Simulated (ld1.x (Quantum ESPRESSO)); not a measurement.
**Ytterbium: generating and testing a PAW potential**

Task: generate the file, and judge it by its errors in other configurations, its logarithmic derivatives, its ghosts and its cutoff.

Program: ld1.x (Quantum ESPRESSO) 7.5. Reference atom: PBE, scalar-relativistic, spherical and spin-unpolarised. All values are calculated.

## (1) The atom and the settings

Typed settings, in words:

```json
{"element": "ytterbium (Yb, Z = 70)", "type": "PAW", "frozen core": "[Kr] 4d10", "valence charge": "24", "reference configuration": "4f13.5 5s2 5p6 5d0.5 6s2 6p0", "partial waves": "5s (bound): rcut 1.75, rcutus 2.20 bohr; 6s (bound): rcut 1.75, rcutus 2.20 bohr; 5p (bound): rcut 2.15, rcutus 2.45 bohr; 6p (bound, empty): rcut 2.15, rcutus 2.45 bohr; 5d (bound): rcut 2.10, rcutus 2.85 bohr; 5d channel at 4.35 Ry: rcut 2.10, rcutus 2.85 bohr; 4f (bound): rcut 0.80, rcutus 0.85 bohr; 4f channel at 0.05 Ry: rcut 0.80, rcutus 0.85 bohr", "local potential": "all-electron potential smoothed inside 2.70 bohr (lloc = -1)", "core correction": "Bessel-smoothed model core, default radius (core density twice the valence density)", "augmentation charge": "PSQ, inside the norm-conserving radii"}
```

## (2) The generation run

Contents of Yb.in:

```
 &input
   title='Yb', zed=70., rel=1, dft='PBE', iswitch=3,
   config='[Xe] 4f13.5 5d0.5 6s2 6p0',
   nld=4, rlderiv=3.10, eminld=-6.0, emaxld=5.0, deld=0.02
 /
 &inputp
   pseudotype=3, lpaw=.true., tm=.true., lloc=-1, rcloc=2.70,
   nlcc=.true., new_core_ps=.true.,
   which_augfun='PSQ', rmatch_augfun_nc=.true.,
   file_pseudopw='Yb.UPF', file_wfcaegen='ae.wfc', file_wfcncgen='nc.wfc', file_beta='beta', file_chi='chi', file_wfcusgen='us.wfc'
 /
8
5S  1  0   2.00   0.00  1.75  2.20  0.0
6S  2  0   2.00   0.00  1.75  2.20  0.0
5P  2  1   6.00   0.00  2.15  2.45  0.0
6P  3  1   0.00   0.00  2.15  2.45  0.0
5D  3  2   0.50   0.00  2.10  2.85  0.0
5D  3  2   0.00   4.35  2.10  2.85  0.0
4F  4  3  13.50   0.00  0.80  0.85  0.0
4F  4  3   0.00   0.05  0.80  0.85  0.0
 &test
   configts(1)='4f13.5 5s2 5p6 5d0.5 6s2 6p0'
 /
```

On the command line:

```sh
$ ld1.x < Yb.in > Yb.out
```

What the program wrote to Yb.out (without the banner and most projector matrices):

```text
     Program LD1 v.7.5
     --------------------------- All-electron run ----------------------------

     Yb
     scalar relativistic calculation

     atomic number is 70.00
     dft =PBE   lsd =0 sic =0 latt =0  beta=0.20 tr2=1.0E-14
     Exchange-correlation= PBE
                           (   1   4   3   4   0   0   0)
     mesh =1269 r(mesh) =  99.63413 a.u. xmin = -7.00 dx = 0.01250
     1 Ry =  13.60569312 eV, c = 137.03599908

     n l     nl                  e(Ry)          e(Ha)          e(eV)
     1 0     1S 1( 2.00)     -4501.7329     -2250.8664    -61249.1963
     2 0     2S 1( 2.00)      -762.9199      -381.4600    -10380.0545
     2 1     2P 1( 6.00)      -672.3511      -336.1755     -9147.8027
     3 0     3S 1( 2.00)      -172.1892       -86.0946     -2342.7529
     3 1     3P 1( 6.00)      -144.8931       -72.4465     -1971.3710
     4 0     4S 1( 2.00)       -34.0996       -17.0498      -463.9488
     4 1     4P 1( 6.00)       -25.1382       -12.5691      -342.0220
     3 2     3D 1(10.00)      -111.6844       -55.8422     -1519.5430
     5 0     5S 1( 2.00)        -4.2053        -2.1027       -57.2163
     5 1     5P 1( 6.00)        -2.1549        -1.0775       -29.3196
     4 2     4D 1(10.00)       -13.3483        -6.6742      -181.6133
     4 3     4F 1(13.50)        -0.4611        -0.2305        -6.2730
     5 2     5D 1( 0.50)        -0.0954        -0.0477        -1.2984
     6 0     6S 1( 2.00)        -0.3171        -0.1586        -4.3145
     6 1     6P 1( 0.00)        -0.0933        -0.0466        -1.2692

     final scf error:  8.4E-15 reached in  42 iterations

     Etot =  -28119.482685 Ry,  -14059.741342 Ha, -382585.052185 eV

     Ekin =   30648.295149 Ry,   15324.147575 Ha,  416991.298546 eV
     Encl =  -69207.532944 Ry,  -34603.766472 Ha, -941616.455039 eV
     Eh   =   11024.929483 Ry,    5512.464742 Ha,  150001.807248 eV
     Exc  =    -585.174373 Ry,    -292.587186 Ha,   -7961.702941 eV

     normalization and overlap integrals

     s(1S/1S) =  1.000000  <r> =   0.0197  <r2> =    0.0005  r(max) =   0.0123
     s(2S/2S) =  1.000000  <r> =   0.0833  <r2> =    0.0082  r(max) =   0.0708
     s(2P/2P) =  1.000000  <r> =   0.0741  <r2> =    0.0067  r(max) =   0.0572
     s(3S/3S) =  1.000000  <r> =   0.2167  <r2> =    0.0537  r(max) =   0.1997
     s(3P/3P) =  1.000000  <r> =   0.2162  <r2> =    0.0542  r(max) =   0.1972
     s(4S/4S) =  1.000000  <r> =   0.4877  <r2> =    0.2686  r(max) =   0.4557
     s(4P/4P) =  1.000000  <r> =   0.5180  <r2> =    0.3053  r(max) =   0.4790
     s(3D/3D) =  1.000000  <r> =   0.1961  <r2> =    0.0451  r(max) =   0.1595
     s(5S/5S) =  1.000000  <r> =   1.2003  <r2> =    1.6240  r(max) =   1.0661
     s(5P/5P) =  1.000000  <r> =   1.4331  <r2> =    2.3447  r(max) =   1.2232
     s(4D/4D) =  1.000000  <r> =   0.5594  <r2> =    0.3633  r(max) =   0.4912
     s(4F/4F) =  1.000000  <r> =   0.7630  <r2> =    0.7939  r(max) =   0.4790
     s(5D/5D) =  1.000000  <r> =   3.2601  <r2> =   13.8976  r(max) =   1.9670
     s(6S/6S) =  1.000000  <r> =   3.7926  <r2> =   16.4322  r(max) =   3.2027
     s(6P/6P) =  1.000000  <r> =   5.6095  <r2> =   36.6381  r(max) =   4.4884

     ------------------------ End of All-electron run ------------------------

     --------------------- Generating PAW atomic setup --------------------

      Generating local potential from pseudized AE potential:
      Matching radius rcloc =   2.7000

      Local pseudo, rcloc= 2.722 Estimated cut-off energy=     3.30 Ry

      Computing core charge for nlcc:

       r > 0.61 : true rho core
      Core charge pseudized with two Bessel functions
      Integrated core pseudo-charge :  26.62
      Wfc-us  5S rcutus= 2.174  Estimated cut-off energy=    11.99 Ry
      Wfc-us  6S rcutus= 2.174  Estimated cut-off energy=    24.42 Ry
      Wfc-us  5P rcutus= 2.463  Estimated cut-off energy=    14.22 Ry
      Wfc-us  6P rcutus= 2.463  Estimated cut-off energy=    26.58 Ry
      Wfc-us  5D rcutus= 2.862  Estimated cut-off energy=    13.81 Ry
      Wfc-us  5D rcutus= 2.862  Estimated cut-off energy=    16.08 Ry
      Wfc-us  4F rcutus= 0.841  Estimated cut-off energy=   221.75 Ry
      Wfc-us  4F rcutus= 0.841  Estimated cut-off energy=   224.42 Ry

     Required augmentation: PSQ   radius:    2.850000

     Q pseudized with Bessel functions
     Expected ecutrho=     923.3775 due to l1=  3   l2=  3

     Estimated PAW energy =-1011.093018 Ryd

     The PAW screened D coefficients
    -1.06489     0.67457     0.00000     0.00000     0.00000     0.00000
     0.00000     0.00000
     0.67457     0.13927     0.00000     0.00000     0.00000     0.00000
     0.00000     0.00000
     0.00000     0.00000    -1.60239    -0.12271     0.00000     0.00000
     0.00000     0.00000
     0.00000     0.00000    -0.12271    -0.28215     0.00000     0.00000
     0.00000     0.00000
     0.00000     0.00000     0.00000     0.00000    -0.18431     0.06179
     0.00000     0.00000
     0.00000     0.00000     0.00000     0.00000     0.06179     0.58530
     0.00000     0.00000
     0.00000     0.00000     0.00000     0.00000     0.00000     0.00000
   -17.67314   -10.40098
     0.00000     0.00000     0.00000     0.00000     0.00000     0.00000
   -10.40098    -6.17125

     The PAW descreened D coefficients (US)
    -1.66796    -0.60299     0.00000     0.00000     0.00000     0.00000
     0.00000     0.00000
    -0.60299    -1.17143     0.00000     0.00000     0.00000     0.00000
     0.00000     0.00000
     0.00000     0.00000     0.30805    -0.67393     0.00000     0.00000
     0.00000     0.00000
     0.00000     0.00000    -0.67393    -1.52705     0.00000     0.00000
     0.00000     0.00000
     0.00000     0.00000     0.00000     0.00000    -0.19162     0.56695
     0.00000     0.00000
     0.00000     0.00000     0.00000     0.00000     0.56695     1.97467
     0.00000     0.00000
     0.00000     0.00000     0.00000     0.00000     0.00000     0.00000
   -14.32577    -8.35473
     0.00000     0.00000     0.00000     0.00000     0.00000     0.00000
    -8.35473    -4.91916

     ------------------- End of pseudopotential generation -------------------

     [... the all-electron block is printed once more ...]


     Computing logarithmic derivative in   3.10426
     Computing logarithmic derivative in   3.10426
     Computing the partial wave expansion
     R is outside the sphere for l=    0 j= 0.00
     R is outside the sphere for l=    0 j= 0.00
     R is outside the sphere for l=    1 j= 0.00
     R is outside the sphere for l=    1 j= 0.00
     R is outside the sphere for l=    2 j= 0.00
     R is outside the sphere for l=    2 j= 0.00
     R is outside the sphere for l=    3 j= 0.00
     R is outside the sphere for l=    3 j= 0.00

     ---------------------- Testing the pseudopotential ----------------------

     Yb
     scalar relativistic calculation

     atomic number is 70.00   valence charge is 24.00
     dft = SLA  PW   PBX  PBC   lsd =0 sic =0 latt =0  beta=0.20 tr2=1.0E-14
     mesh =1269 r(mesh) =  99.63413 xmin = -7.00 dx = 0.01250

     n l     nl             e AE (Ry)        e PS (Ry)    De AE-PS (Ry)
     4 3     4F   1(13.50)       -0.46106       -0.46107        0.00001
     1 0     5S   1( 2.00)       -4.20532       -4.20533        0.00001
     2 1     5P   1( 6.00)       -2.15495       -2.15496        0.00001
     3 2     5D   1( 0.50)       -0.09543       -0.09544        0.00001
     2 0     6S   1( 2.00)       -0.31711       -0.31712        0.00001
     3 1     6P   1( 0.00)       -0.09328       -0.09329        0.00001

     eps = 1.9E-15  iter =  6

     Etot =  -28119.482685 Ry,  -14059.741342 Ha, -382585.052185 eV
     Etotps = -1011.093027 Ry,    -505.546513 Ha,  -13756.621440 eV

     Ekin =     890.195206 Ry,     445.097603 Ha,   12111.722794 eV
     Encl =   -1790.875735 Ry,    -895.437868 Ha,  -24366.105673 eV
     Ehrt =     474.761868 Ry,     237.380934 Ha,    6459.464289 eV
     Ecxc =    -585.174366 Ry,    -292.587183 Ha,   -7961.702850 eV
     (Ecc =    -113.077803 Ry,     -56.538901 Ha,   -1538.501881 eV)

     ---------------------- End of pseudopotential test ----------------------
```

It took 2.2 s on 1 thread of Neoverse-V2, shared host. This counts the later configuration tests of the new file too.

Partial waves on a coarse radial grid (AE all-electron, PS pseudo):

```csv
r (bohr),4f AE,4f PS
0.143,0.2847,0.0183
0.285,0.8817,0.2141
0.428,1.1480,0.6512
0.570,1.1327,0.9957
0.713,1.0069,1.0040
0.855,0.8602,0.8602
0.998,0.7230,0.7230
1.140,0.6057,0.6057
1.283,0.5067,0.5067
1.425,0.4254,0.4254
1.568,0.3577,0.3577
1.710,0.3024,0.3024
1.853,0.2563,0.2563
1.995,0.2184,0.2184
2.138,0.1867,0.1867
2.280,0.1604,0.1604
2.423,0.1382,0.1382
2.565,0.1196,0.1196
2.708,0.1039,0.1039
2.850,0.0906,0.0906
2.992,0.0793,0.0793
3.135,0.0695,0.0695
3.278,0.0611,0.0611
3.420,0.0539,0.0539
3.563,0.0476,0.0476
3.705,0.0421,0.0421
```

## (3) Testing the new file in other configurations

Contents of Yb.test.in:

```
 &input
   title='Yb', zed=70., rel=1, dft='PBE', iswitch=2,
   config='[Xe] 4f13.5 5d0.5 6s2 6p0'
 /
 &test
   file_pseudo='Yb.UPF', nconf=8,
   configts(1)='4f13.5 5s2 5p6 5d0.5 6s2 6p0',
   configts(2)='4f14 5s2 5p6 5d0 6s2 6p0',
   configts(3)='4f14 5s2 5p6 5d0 6s1 6p0',
   configts(4)='4f14 5s2 5p6 5d0 6s0 6p0',
   configts(5)='4f14 5s2 5p6 5d0 6s1.5 6p0',
   configts(6)='4f14 5s1 5p6 5d0 6s2 6p0',
   configts(7)='4f13 5s2 5p6 5d0 6s0 6p0',
   configts(8)='4f13 5s2 5p6 5d1 6s2 6p0'
 /
```

On the command line:

```sh
$ ld1.x < Yb.test.in > Yb.test.out
```

Yb.test.out, the pseudopotential blocks:

```text
     ---------------------- Testing the pseudopotential ----------------------

     Yb
     scalar relativistic calculation

     atomic number is 70.00   valence charge is 24.00
     dft =SLA  PW   PBX  PBC   lsd =0 sic =0 latt =0  beta=0.20 tr2=1.0E-14
     mesh =1269 r(mesh) =  99.63413 xmin = -7.00 dx = 0.01250

     n l     nl             e AE (Ry)        e PS (Ry)    De AE-PS (Ry)
     4 3     4F   1(13.50)       -0.46106       -0.46107        0.00001
     1 0     5S   1( 2.00)       -4.20532       -4.20533        0.00001
     2 1     5P   1( 6.00)       -2.15495       -2.15496        0.00001
     3 2     5D   1( 0.50)       -0.09543       -0.09544        0.00001
     2 0     6S   1( 2.00)       -0.31711       -0.31712        0.00001
     3 1     6P   1( 0.00)       -0.09328       -0.09329        0.00001

     eps = 1.4E-15  iter =  6

     Etot =  -28119.482685 Ry,  -14059.741342 Ha, -382585.052185 eV
     Etotps = -1011.093026 Ry,    -505.546513 Ha,  -13756.621437 eV

     Ekin =     890.195206 Ry,     445.097603 Ha,   12111.722795 eV
     Encl =   -1790.875735 Ry,    -895.437867 Ha,  -24366.105669 eV
     Ehrt =     474.761868 Ry,     237.380934 Ha,    6459.464288 eV
     Ecxc =    -585.174366 Ry,    -292.587183 Ha,   -7961.702850 eV
     (Ecc =    -113.077803 Ry,     -56.538901 Ha,   -1538.501881 eV)

     ---------------------- End of pseudopotential test ----------------------
```

7 tests gave no usable energy difference (4f14 5s2 5p6 5d0 6s2 6p0; 4f14 5s2 5p6 5d0 6s1 6p0; 4f14 5s2 5p6 5d0 6s0 6p0; 4f14 5s2 5p6 5d0 6s1.5 6p0; others); the test run stopped with "negative rho".

## (4) Scattering by logarithmic derivatives

Taken from the files of the generation run. The phase is arctan(r·u′/u) with u = r·R, unwrapped, with energies in Ry. A pole is an energy at which the radial function vanishes at the test radius. The pseudo phase is shifted by a multiple of π to meet the all-electron one at the reference energy. Levels narrower than the energy grid can be missing from the poles. The last column is the largest difference on the grid between −1 and +1 Ry.

| channel | radius (bohr) | reference (Ry) | poles AE | poles PS | window around the reference with phases within 0.05 rad (Ry) | largest difference near zero (rad) |
| --- | --- | --- | --- | --- | --- | --- |
| s | 3.10 | -0.32 | -4.19, 1.51 | -4.19, 1.48 | below 3.0 | 0.002 |
| p | 3.10 | -0.09 | -2.09, 2.76 | -2.10, 2.50 | below 3.0 | 0.016 |
| d | 3.10 | -0.10 | 0.48, 4.99 | 0.47, 4.97 | below 1.7 | 0.009 |
| f | 3.10 | -0.46 | -0.45, 3.13 | -0.45, 3.16 | below 4.6 | 0.000 |

Phases (rad) along the scan:

```csv
E (Ry),p AE,p PS,s AE,s PS
-6.00,1.432,1.432,1.429,1.429
-5.48,1.425,1.425,1.420,1.420
-4.96,1.416,1.416,1.410,1.409
-4.44,1.406,1.405,1.387,1.387
-3.92,1.392,1.392,-1.738,-1.738
-3.40,1.373,1.373,-1.763,-1.763
-2.88,1.341,1.340,-1.787,-1.788
-2.36,1.194,1.193,-1.820,-1.820
-1.84,-1.743,-1.743,-1.871,-1.871
-1.32,-1.827,-1.827,-1.963,-1.964
-0.80,-1.910,-1.910,-2.192,-2.192
-0.28,-2.066,-2.066,-3.130,-3.130
0.24,-2.528,-2.529,-4.280,-4.281
0.76,-3.814,-3.830,-4.565,-4.567
1.28,-4.394,-4.409,-4.678,-4.682
1.80,-4.574,-4.592,-4.748,-4.755
2.32,-4.663,-4.687,-4.806,-4.821
2.84,-4.721,-4.760,-4.870,-4.908
3.36,-4.768,-4.843,-4.963,-5.094
3.88,-4.817,-5.011,-5.165,-6.106
4.40,-4.879,-6.051,-5.931,-7.482
4.92,-4.981,-7.509,-7.234,-7.710
```

## (5) Plane-wave convergence, by spherical Bessel functions

This step uses the generator's waves and projectors in a separate script. Basis: spherical Bessel functions vanishing at 20 bohr, q² up to the cutoff; potential fixed at the reference.

All-electron valence levels (Ry): 5s -4.2053, 6s -0.3171, 5p -2.1549, 6p -0.0933, 5d -0.0954, 4f -0.4611. The lowest levels of each channel (Ry) by cutoff; the last column sums, over occupied levels, occupation times the distance from the level at 400 Ry. A positive value at high cutoff is not a bound level.

```csv
cutoff (Ry),s #1,s #2,p #1,p #2,d #1,f #1,Σ f·Δε (mRy)
8,-4.1878,-0.2737,-2.1298,-0.0707,-0.0786,0.0943,7777.3
15,-4.2048,-0.3068,-2.1546,-0.0844,-0.0954,0.0943,7519.5
25,-4.2053,-0.3171,-2.1549,-0.0930,-0.0955,0.0943,7496.0
40,-4.2053,-0.3172,-2.1550,-0.0933,-0.0955,0.0943,7495.3
55,-4.2053,-0.3173,-2.1550,-0.0933,-0.0955,0.0943,7495.1
90,-4.2053,-0.3173,-2.1550,-0.0933,-0.0955,0.0943,7494.9
120,-4.2053,-0.3173,-2.1550,-0.0933,-0.0955,-0.0270,5858.3
180,-4.2053,-0.3173,-2.1550,-0.0933,-0.0955,-0.4503,143.5
260,-4.2053,-0.3173,-2.1550,-0.0933,-0.0955,-0.4589,26.6
300,-4.2053,-0.3173,-2.1550,-0.0933,-0.0955,-0.4605,5.8
400,-4.2053,-0.3173,-2.1550,-0.0933,-0.0955,-0.4609,0.0
```

The sum stays within 10 mRy from 300 Ry and within 1 mRy only somewhere over 300 Ry. The sum leaves out empty levels, which can need more. Ghost test: no level below the all-electron spectrum of its channel (s, p, d, f tested).

## (6) Summary of results

```
                                                quantity                        value
               cutoffs for 10 and 1 mRy, occupied levels       300 Ry and over 300 Ry
                                            bound ghosts                   none found
                                     configuration tests  no usable energy difference
largest phase difference near zero energy, channels read                    0.016 rad
         lowest eigenvalue of the overlap (Bessel basis)                    0.098 (p)
               density cutoff estimated by the generator                       923 Ry
```

The test run broke off, so later configurations gave nothing; no test gave an energy difference. The potential is very hard: the looser tolerance needs 300 Ry. The tighter tolerance needs over 300 Ry, and converged work needs a cutoff nearer that. The slowest occupied level is 4f: taken alone it needs 300 Ry to come within 1 mRy, against 21 Ry for 6s. The Bessel-basis test finds no level below the valence levels. Near zero energy the phases of the channels with partial waves agree within 0.016 rad.
